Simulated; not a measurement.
# Hf3Fe: one candidate structure, part 3 of 3

Aim: relax Hf3Fe from this start, A15 type (Pm-3n, No. 223), and see where it ends.

DFT PBE, scalar-relativistic, plane waves, PAW. Earlier steps stand in the parts before.

## (4) Full relaxation

Contents of input.yaml:

```yaml
crystal:
  lattice:
    - [5.3691927348, 0.0, 0.0]
    - [0.0, 5.3691927348, 0.0]
    - [0.0, 0.0, 5.3691927348]
  atoms:
    - { symbol: Hf, position: [0.0, 0.5, 0.25] }
    - { symbol: Hf, position: [0.0, 0.5, 0.75] }
    - { symbol: Hf, position: [0.25, 0.0, 0.5] }
    - { symbol: Hf, position: [0.75, 0.0, 0.5] }
    - { symbol: Hf, position: [0.5, 0.75, 0.0] }
    - { symbol: Hf, position: [0.5, 0.25, 0.0] }
    - { symbol: Fe, position: [0.0, 0.0, 0.0], spin: 2.24 }
    - { symbol: Fe, position: [0.5, 0.5, 0.5], spin: 2.24 }
basis:
  ecutwfc: 420
kpoints:
  mp_grid: { grid: [8, 8, 8] }
hamiltonian:
  xc: pbe
scf:
  occupations: { method: gaussian, width: 0.1 }
output:
  forces: true
  stress: true
  eigenvalues: true
  populations: true
magnetization:
  spin_polarized: true
relax:
  adjacent_minimum: "off"
  f_tol: 0.01
  max_steps: 80
  cell: { stress_tol: 0.05 }
```

Launch:

```console
$ dft run input.yaml --threads 1 --pin off --max-ram 2560MiB --backend cpu --events-out ev --progress --plain --runs-dir out
```

Log:

```text
Warning: RAYON_NUM_THREADS=1 ignored (pool sized by the plan → 1); use --threads N
Engine: dft, x86_64-unknown-linux-gnu
Pseudopotentials: kind: paw
Pseudopotential: Hf, paw, valence charge 26, recommended cutoff 420 eV (normal), Hf.paw
Pseudopotential: Fe, paw, valence charge 16, recommended cutoff 420 eV (normal), Fe.paw
Functional definition: PBE
  parameter kappa = 0.804
  parameter beta = 0.06672455060314922
  exchange = pbe_x(kappa = kappa, mu = beta*pi^2/3)
  correlation = pbe_c(beta = beta)
Crystal: 8 atoms, lattice volume = 154.784 Å³
Basis set: ecut = 420 eV, 2969 PW (Γ), exchange–correlation on 72×72×72 points (8 copies of the dense FFT grid, shifted against one another)
Bands: 116, of which v1, the nominal top of the filled ones, is band 94 counted from 1 (93 counted from 0)
Symmetry: 48 space group operations
Space group: Pm-3n (ITA 223), of the structure as read, at distance tolerance 5.4e-5 Å
Magnetic group: BNS 223.104 (UNI 1606), of the structure as read, at distance tolerance 5.4e-5 Å
k-points: 35 of 512
Non-local potential: Hf, projectors of the file, l = 0: 3, l = 1: 2, l = 2: 2, l = 3: 3
Non-local potential: Fe, projectors of the file, l = 0: 3, l = 1: 2, l = 2: 3, l = 3: 1
PAW form: soft (Blöchl's): semilocal exchange-correlation on the pseudo side does not see the compensation charge
PAW one-centre angular grid: Hf, 590 points (default); XC on 64 Gauss nodes
PAW one-centre angular grid: Fe, 590 points (default); XC on 64 Gauss nodes
Initial density: superposition of atomic densities (chi_scale 0.1, normalization cell, long waves kept (reshape's long-wave potential 0.00 eV rms))
Starting moments: Σ|m| = 4.48 μB on 2 of 8 sites
Initial wavefunctions: pseudopotential atomic-orbital guess
Functional: x = pbe(κ = 0.804, μ = 0.2195149727645171), c = pbe(β = 0.06672455060314922)
SCF iter   1: F=—  HF=-103291.706429 eV  |F-HF|=—  |Δ(HF+E_count)|=         —  Δρ=6.29e-2 (↑6.27e-2 ↓6.29e-2)  dr2=2.46e1  dr2_m=2.45e-2  M=3.757 μB ∫|m|=5.338 μB  β_m=0.30  ethr=3.10e-3  ⟨swp⟩=4.8  Hψ=23478  notcnv=0  defer=75
Mixer restart at iter 1: flushing history
preconditioner: auto → Kerker (q_TF=auto, 2.818 Å⁻¹)  [metal: Δε(μ)=0.004 eV  Ē_g=16.161 eV  σ=0.100 eV  W_gap=0.03  n_scr=56 (ndim 8)  ℏωp=37.8 eV  f_vac=0.000  D(μ)=11.87/eV (n_scr^D=146)]
spin=Collinear: Kerker preconditioning applied to the charge; magnetization (m = ρ↑ − ρ↓) channel mixes plain (no charge-response kernel on spin).
SCF iter   2: F=—  HF=-103287.535321 eV  |F-HF|=—  |Δ(HF+E_count)|=    4.17e0  Δρ=2.28e-2 (↑1.43e-2 ↓2.28e-2)  dr2=2.31e0  dr2_m=1.34e-1  M=3.579 μB ∫|m|=5.677 μB  β_m=0.34  ethr=3.10e-3  ⟨swp⟩=3.0  Hψ=17101  notcnv=0  defer=867
SCF iter   3: F=—  HF=-103287.035644 eV  |F-HF|=—  |Δ(HF+E_count)|=   5.00e-1  Δρ=1.39e-2 (↑1.39e-2 ↓9.49e-3)  dr2=4.38e-1  dr2_m=7.38e-2  M=3.355 μB ∫|m|=5.847 μB  β_m=0.61  ethr=1.23e-3  ⟨swp⟩=2.1  Hψ=9429  notcnv=0  defer=872
SCF iter   4: F=—  HF=-103287.739374 eV  |F-HF|=—  |Δ(HF+E_count)|=   7.04e-1  Δρ=9.56e-3 (↑9.56e-3 ↓9.53e-3)  dr2=6.06e-1  dr2_m=5.20e-3  M=2.854 μB ∫|m|=6.025 μB  β_m=0.81  ethr=2.33e-4  ⟨swp⟩=2.8  Hψ=15566  notcnv=0  defer=868
SCF iter   5: F=—  HF=-103287.983065 eV  |F-HF|=—  |Δ(HF+E_count)|=   2.44e-1  Δρ=2.71e-3 (↑2.32e-3 ↓2.71e-3)  dr2=3.36e-2  dr2_m=2.81e-3  M=2.531 μB ∫|m|=6.009 μB  β_m=0.70  ethr=2.33e-4  ⟨swp⟩=2.3  Hψ=14114  notcnv=0  defer=862
SCF iter   6: F=—  HF=-103287.967482 eV  |F-HF|=—  |Δ(HF+E_count)|=         —  Δρ=5.63e-3 (↑5.63e-3 ↓1.64e-3)  dr2=2.31e-2  dr2_m=1.50e-2  M=2.346 μB ∫|m|=5.885 μB  β_m=0.70  ethr=1.79e-5  ⟨swp⟩=2.3  Hψ=16805  notcnv=0  defer=868
Mixer restart at iter 6: flushing history
SCF iter   7: F=—  HF=-103287.966691 eV  |F-HF|=—  |Δ(HF+E_count)|=   7.90e-4  Δρ=1.02e-3 (↑7.14e-4 ↓1.02e-3)  dr2=3.69e-3  dr2_m=1.42e-4  M=2.346 μB ∫|m|=5.926 μB  β_m=0.68  ethr=1.23e-5  ⟨swp⟩=2.1  Hψ=15395  notcnv=0  defer=856
SCF iter   8: F=—  HF=-103287.964216 eV  |F-HF|=—  |Δ(HF+E_count)|=   2.48e-3  Δρ=1.51e-3 (↑1.51e-3 ↓7.34e-4)  dr2=5.15e-3  dr2_m=2.59e-4  M=2.332 μB ∫|m|=5.925 μB  β_m=0.62  ethr=1.96e-6  ⟨swp⟩=2.1  Hψ=15336  notcnv=0  defer=862
SCF iter   9: F=—  HF=-103287.963741 eV  |F-HF|=—  |Δ(HF+E_count)|=   4.74e-4  Δρ=2.78e-4 (↑2.78e-4 ↓2.24e-4)  dr2=1.17e-4  dr2_m=5.51e-5  M=2.329 μB ∫|m|=5.943 μB  β_m=0.74  ethr=1.96e-6  ⟨swp⟩=2.1  Hψ=14793  notcnv=0  defer=852
SCF iter  10: F=—  HF=-103287.963739 eV  |F-HF|=—  |Δ(HF+E_count)|=   2.93e-6  Δρ=1.96e-4 (↑1.14e-4 ↓1.96e-4)  dr2=8.38e-5  dr2_m=1.20e-5  M=2.324 μB ∫|m|=5.950 μB  β_m=0.71  ethr=6.23e-8  ⟨swp⟩=2.2  Hψ=14807  notcnv=0  defer=852
SCF iter  11: F=—  HF=-103287.963735 eV  |F-HF|=—  |Δ(HF+E_count)|=   3.22e-6  Δρ=8.71e-5 (↑8.71e-5 ↓5.33e-5)  dr2=2.44e-5  dr2_m=1.90e-6  M=2.318 μB ∫|m|=5.958 μB  β_m=0.85  ethr=4.46e-8  ⟨swp⟩=2.3  Hψ=14777  notcnv=0  defer=852
SCF iter  12: F=—  HF=-103287.963737 eV  |F-HF|=—  |Δ(HF+E_count)|=   1.76e-6  Δρ=6.24e-5 (↑1.98e-5 ↓6.24e-5)  dr2=3.20e-6  dr2_m=2.28e-6  M=2.315 μB ∫|m|=5.964 μB  β_m=0.93  ethr=1.30e-8  ⟨swp⟩=2.2  Hψ=10568  notcnv=0  defer=852
SCF iter  13: F=—  HF=-103287.963739 eV  |F-HF|=—  |Δ(HF+E_count)|=   2.14e-6  Δρ=5.06e-5 (↑4.85e-6 ↓5.06e-5)  dr2=4.37e-6  dr2_m=8.92e-7  M=2.314 μB ∫|m|=5.967 μB  β_m=0.96  ethr=1.70e-9  ⟨swp⟩=2.7  Hψ=12186  notcnv=0  defer=852
SCF iter  14: F=—  HF=-103287.963739 eV  |F-HF|=—  |Δ(HF+E_count)|=   6.94e-8  Δρ=8.35e-6 (↑2.84e-6 ↓8.35e-6)  dr2=1.24e-7  dr2_m=3.36e-8  M=2.314 μB ∫|m|=5.969 μB  β_m=0.98  ethr=1.70e-9  ⟨swp⟩=2.0  Hψ=12007  notcnv=0  defer=852
SCF iter  15: F=—  HF=-103287.963739 eV  |F-HF|=—  |Δ(HF+E_count)|=   1.32e-7  Δρ=3.46e-6 (↑1.09e-6 ↓3.46e-6)  dr2=2.68e-8  dr2_m=3.45e-9  M=2.313 μB ∫|m|=5.969 μB  β_m=0.99  ethr=6.60e-11  ⟨swp⟩=3.8  Hψ=14816  notcnv=1  defer=852
SCF iter  16: F=-103287.963739 eV  HF=-103287.963739 eV  |F-HF|=7.68e-9  |Δ(HF+E_count)|=   7.13e-9  Δρ=1.54e-6 (↑7.21e-7 ↓1.54e-6)  dr2=8.02e-9  dr2_m=3.76e-10  M=2.313 μB ∫|m|=5.969 μB  ethr=1.00e-12  ⟨swp⟩=8.0  Hψ=81281  notcnv=1
SCF 1 converged in 16 iterations: F = -103287.963739 eV  dr2 = 8.02e-9
  Residual-converged pass: ⟨swp⟩=1.3  Hψ=9018  notcnv=0  max |occ|·‖R‖ = 4.7e-6 eV (tolerance 6.7e-6 eV)  dr2=8.02e-9  dr2_m=3.76e-10  dr2_onsite=1.57e-9  max |Δocc| = 2.4e-13
relax step   1: F+E_penalty+E_count = -103287.96373940 eV  Δ(F+E_penalty+E_count) = +0.000e0 eV  max|allowed force component| = 8.312e-18 eV/Å  Δτ_max = 0.0000 Å  P = -0.244 GPa  Ω = 154.784 Å³  (16 SCF iters, dr2 threshold 1.00e-7 eV, accepted)
[... 20 lines left out ...]
relax step   2: F+E_penalty+E_count = -103287.96366479 eV  Δ(F+E_penalty+E_count) = +7.460e-5 eV  max|allowed force component| = 9.324e-18 eV/Å  Δτ_max = 0.0000 Å  P = +0.382 GPa  Ω = 153.838 Å³  energy of the carried Pulay correction = +3.262e-4 eV  (11 SCF iters, dr2 threshold 1.49e-7 eV, rejected (line search))
[... 18 lines left out ...]
relax step   3: F+E_penalty+E_count = -103287.96414996 eV  Δ(F+E_penalty+E_count) = -4.106e-4 eV  max|allowed force component| = 1.373e-17 eV/Å  Δτ_max = 0.0000 Å  P = -0.001 GPa  Ω = 154.414 Å³  energy of the carried Pulay correction = +1.273e-4 eV  (13 SCF iters, accepted)
[... 13 lines left out ...]
relax step   4: F+E_penalty+E_count = -103287.96401127 eV  Δ(F+E_penalty+E_count) = +1.387e-4 eV  max|allowed force component| = 1.590e-17 eV/Å  Δτ_max = 0.0000 Å  P = -0.001 GPa  Ω = 154.414 Å³  stress off target by 8.26e-4 GPa  SCF on the basis re-selected at this cell (its energy is not comparable with the rows above)  (8 SCF iters)
basis re-selected at this cell: Δ(F+E_penalty+E_count) = +1.387e-4 eV, ΔP = +0.000 GPa vs the last step (what re-selecting the basis moved, of the pressure what is left beyond the Pulay correction that the steps carried, after the strain that the cell walked since its last selection, with what the two solves' SCF thresholds leave and, on support functions, any second-order correction that the steps lacked; it is no measure of the basis error at this ecutwfc). This SCF's stress stands 8.26e-4 GPa from its target on what of the cell is left free (relax.cell.stress_tol is 5.00e-2 GPa) and its largest allowed force component is 1.59e-17 eV/Å (relax.f_tol is 1.00e-2 eV/Å): within both
an SCF from antiferromagnetic starting moments (0.00, 0.00, 0.00, 0.00, 0.00, 0.00, -2.24, 2.24 Bohr magnetons, atom by atom) was not made, so that it is not known whether that order lies lower: the deck asks for what bars it, or types moments that do (magnetization.spin_polarized, in the input reference, names some of the keys), or the run goes by scf.lower_state_search: light, the default, which as a rule tries one only behind a close that has lost an order of both signs, or on which an open d or half-filled 4f shell of a PAW file has lost a moment that was set nearer to Hund's than to what is left; or, under a Hubbard U, one that names an f shell that the input leaves bare beside given moments, or a larger moment for a shell of low spin that is given one. standard, with a start from the atoms, tries one behind each close (in a relaxation, ahead of its steps or at their end). To set out from that order, type those moments (crystal.atoms[].spin; where shells were raised to Hund's moment, beside crystal.symmetry.detect: false) under scf.lower_state_search: light. The bands of the close that named these starting moments, or of the one ahead of a search that led to it (under cold or Methfessel-Paxton smearing those of the Gaussian ahead of it) read a cost of -1.66 meV for the turn to them, carried on from a small turn (-1.66 by the pairs of d shells alone)
SCF converged after 8 iterations
Magnetization: 2.3050 μB (95.1525 up, 92.8475 down)
Absolute magnetization: 5.9325 μB (∫|ρ↑−ρ↓|, with the PAW one-centre terms)
Spin contamination: 1.3425 ħ² per cell (⟨S²⟩ above its minimum at these occupations)
Per-site moments (μB) at R_I (Å): [(-0.12195767907002447, 1.10651291729351), (-0.12195767907002444, 1.10651291729351), (-0.12195767907002396, 1.10651291729351), (-0.12195767907002462, 1.10651291729351), (-0.1219576790700245, 1.10651291729351), (-0.12195767907002422, 1.10651291729351), (2.017489941983814, 1.2371190505249454), (2.0174899419838113, 1.2371190505249452)]
Free energy (F): -103287.964011 eV
Harris-Foulkes:  -103287.964011 eV  (|F-HF|=2.91e-11)
Internal energy: -103287.911787 eV  (E = F + TS)
E sigma→0 (E₀):  -103287.937899 eV
Entropy (-TS):   -0.052225 eV (-6.528 meV/atom)
Fermi energy:    19.517391 eV
--- Per-component energies (eV) ---
  E_band       = -133.319263
  E_kinetic    = 3254.361048
  E_local      = -34438.317127  (includes V_loc(G=0)·N_el)
  E_nonlocal   = -7027.685736
  E_hartree    = 16027.474141
  E_xc         = -2038.773184
  E_vxc        = -1903.936965  (∫ρ·V_xc dr)
  E_paw        = -44301.998132  (= ΣΔE_a)
  E_vpaw       = 7927.309448  (= ΣTr[D̂ρ^β])
  E_aug_tail   = 0.001828  (compensation charges beyond the density's cutoff)
  E_ewald      = -34762.974625
  E_smearing   = -0.052225  (= −TS)
  E_closure    = -0.000000  (closes the sum)
  Σ components = -103287.964011   (vs F -103287.964011, Δ=0.00e0)
--- Forces (eV/Å), atoms counted from 1 ---
  atom   1  Hf    -0.00000000     0.00000000    -0.00000000
  atom   2  Hf     0.00000000    -0.00000000     0.00000000
  atom   3  Hf    -0.00000000     0.00000000     0.00000000
  atom   4  Hf     0.00000000     0.00000000    -0.00000000
  atom   5  Hf     0.00000000    -0.00000000     0.00000000
  atom   6  Hf    -0.00000000     0.00000000    -0.00000000
  atom   7  Fe    -0.00000000    -0.00000000     0.00000000
  atom   8  Fe    -0.00000000     0.00000000     0.00000000
  max |Σ_I F_I| component: 2.31e-18 eV/Å
--- Stress (GPa, compression-positive) ---
       -0.000826      -0.000000      -0.000000
       -0.000000      -0.000826       0.000000
       -0.000000       0.000000      -0.000826
  P = ⅓ Tr σ = -0.0008 GPa (-0.008 kbar)
--- Band table (eV; the first three rows and the last of 70) ---
  k-point 0 ↑: bands = ["-68.2108", "-68.2108", "-41.7639", "-41.7264", "-41.7264", "-41.5844", "-41.5844", "-41.5844", "-34.2433", "-34.2433", "-34.2433", "-34.2433", "-34.2433", "-34.2433", "-11.4107", "-11.4107", "-11.2548", "-10.6087", "-10.6087", "-10.6087", "-10.2467", "-10.2467", "-10.2467", "-10.2308", "-10.2308", "-10.2308", "-10.1374", "-10.1374", "-10.1374", "-9.5782", "-9.5782", "-9.5782", "8.2310", "8.2310", "8.2456", "8.2624", "8.2624", "8.2624", "8.2693", "8.2693", "8.2693", "8.2989", "8.3145", "8.3145", "8.3145", "8.3354", "8.3354", "8.3426", "8.3426", "8.3426", "8.3437", "8.3437", "8.3437", "8.3500", "8.3500", "8.3500", "8.3538", "8.3538", "8.3682", "8.3682", "8.3682", "8.3691", "8.3691", "8.3691", "8.3696", "8.3806", "8.3806", "8.3806", "8.3867", "8.3867", "8.3867", "8.4010", "8.4010", "8.4010", "12.5499", "16.2092", "16.2092", "16.5252", "17.4147", "17.4147", "17.4147", "17.5111", "17.5111", "17.5111", "17.6927", "17.6927", "17.8713", "17.8713", "17.8713", "18.5139", "18.6080", "18.6080", "18.6080", "18.8162", "18.8162", "18.8893", "18.8893", "18.8893", "19.6426", "20.8944", "20.8944", "21.0847", "21.0847", "21.0847", "24.2215", "24.2215", "24.2215", "25.3836", "25.3836", "25.4453", "25.4453", "25.8616", "25.8616", "25.8616", "25.8944", "25.8944"]
[... 3 lines left out ...]
--- Relaxed structure (3 steps of the walk, 2 accepted, 1 SCFs on fresh bases) ---
  F+E_penalty+E_count = -103287.96401127 eV   max|allowed force component| = 1.590e-17 eV/Å   (the final SCF, on the basis selected at the relaxed cell)
  cell:  # Å, volume = 154.4143 Å³
    - [5.3649111141503525, 6.419766481290786e-35, 1.6049416203226965e-35]
    - [8.024708101613482e-35, 5.3649111141503525, 0.0]
    - [8.024708101613482e-35, 0.0, 5.3649111141503525]
  atoms:
    - { symbol: Hf, position: [2.6972565742082694e-36, 0.5000000000000001, 0.25000000000000006] }
    - { symbol: Hf, position: [4.553809800611384e-37, 0.5000000000000001, 0.7499999999999999] }
    - { symbol: Hf, position: [0.25000000000000006, 7.497457405898387e-36, 0.5000000000000001] }
    - { symbol: Hf, position: [0.7499999999999999, -8.942963617847261e-36, 0.5000000000000001] }
    - { symbol: Hf, position: [0.5000000000000001, 0.7499999999999999, 1.3719811578765009e-36] }
    - { symbol: Hf, position: [0.5000000000000001, 0.25000000000000006, -8.698944362706326e-37] }
    - { symbol: Fe, position: [-1.0508791847564695e-37, 2.453875874127529e-38, -1.2260257155492137e-37] }
    - { symbol: Fe, position: [0.5000000000000001, 0.5000000000000001, 0.5000000000000001] }
--- Löwdin populations: 8 sites ---
  site symbol       q [e]    m [muB]
     0     Hf     25.9961    -0.2805
     1     Hf     25.9961    -0.2805
     2     Hf     25.9961    -0.2805
     3     Hf     25.9961    -0.2805
     4     Hf     25.9961    -0.2805
     5     Hf     25.9961    -0.2805
     6     Fe     15.5946     2.0719
     7     Fe     15.5946     2.0719
  spilling = 0.004437 (of n_electrons = 188.000000)
```

Wall time 5.4 min (1 thread of Intel Xeon 6975P-C (Granite Rapids), shared host); peak memory 1.2 GiB.

Step by step:

| step | E - E(step 1) (eV/cell) | largest force component (eV/Å) | pressure (GPa) | volume (Å³) |
| --- | --- | --- | --- | --- |
| 1 | 0.0000 | 0.0000 | -0.24 | 154.78 |
| 2 | 0.0001 | 0.0000 | 0.38 | 153.84 |
| 3 | -0.0004 | 0.0000 | 0.00 | 154.41 |
| 4 | -0.0003 | 0.0000 | 0.00 | 154.41 |

Step 1 is the start. Step 4 repeats the geometry before it on a plane-wave basis chosen anew for that cell, so its energy need not be comparable with the rows above. Step 2 was tried and not accepted.

|  | before | after | change |
| --- | --- | --- | --- |
| a (Å) | 5.369 | 5.365 | -0.1 % |
| b (Å) | 5.369 | 5.365 | -0.1 % |
| c (Å) | 5.369 | 5.365 | -0.1 % |
| volume (Å³/atom) | 19.35 | 19.30 | -0.2 % |
| shortest distance (Å) | 2.685 | 2.682 | -0.1 % |
| space group (0.01 Å) | Pm-3n | Pm-3n | same |

The run keeps the 48 symmetry operations of the start, so it could not have lowered the symmetry.

By site:

```
atom  moment in the atom's sphere (μB)  Löwdin electrons
 Hf1                             -0.12             26.00
 Hf2                             -0.12             26.00
 Hf3                             -0.12             26.00
 Hf4                             -0.12             26.00
 Hf5                             -0.12             26.00
 Hf6                             -0.12             26.00
 Fe7                              2.02             15.59
 Fe8                              2.02             15.59
```

The Löwdin counts miss 0.84 of the 188 electrons, which the atomic orbitals do not span, so they are no charges.

## (5) Results

What follows sums up all 3 parts. Changes of volume or cell count from the first structure of part 1.

Formation energies count from the elements, computed with the same settings in runs not shown here.

| quantity | value |
| --- | --- |
| cell | a = 5.365 Å, b = 5.365 Å, c = 5.365 Å, α = 90.00°, β = 90.00°, γ = 90.00° |
| space group | Pm-3n (No. 223) |
| volume | 19.30 Å³/atom |
| gap on the mesh | none (metal) |
| formation energy from the elements | +0.150 eV/atom |
| largest moment | 2.02 μB |

What this shows: The space group stayed Pm-3n, and from the first guess the volume went from 18.03 to 19.30 Å³/atom. The formation energy of +0.15 eV/atom is positive, so the elements lie lower than this structure; another structure of the compound can lie lower. Spin-orbit coupling is left out for Hf.
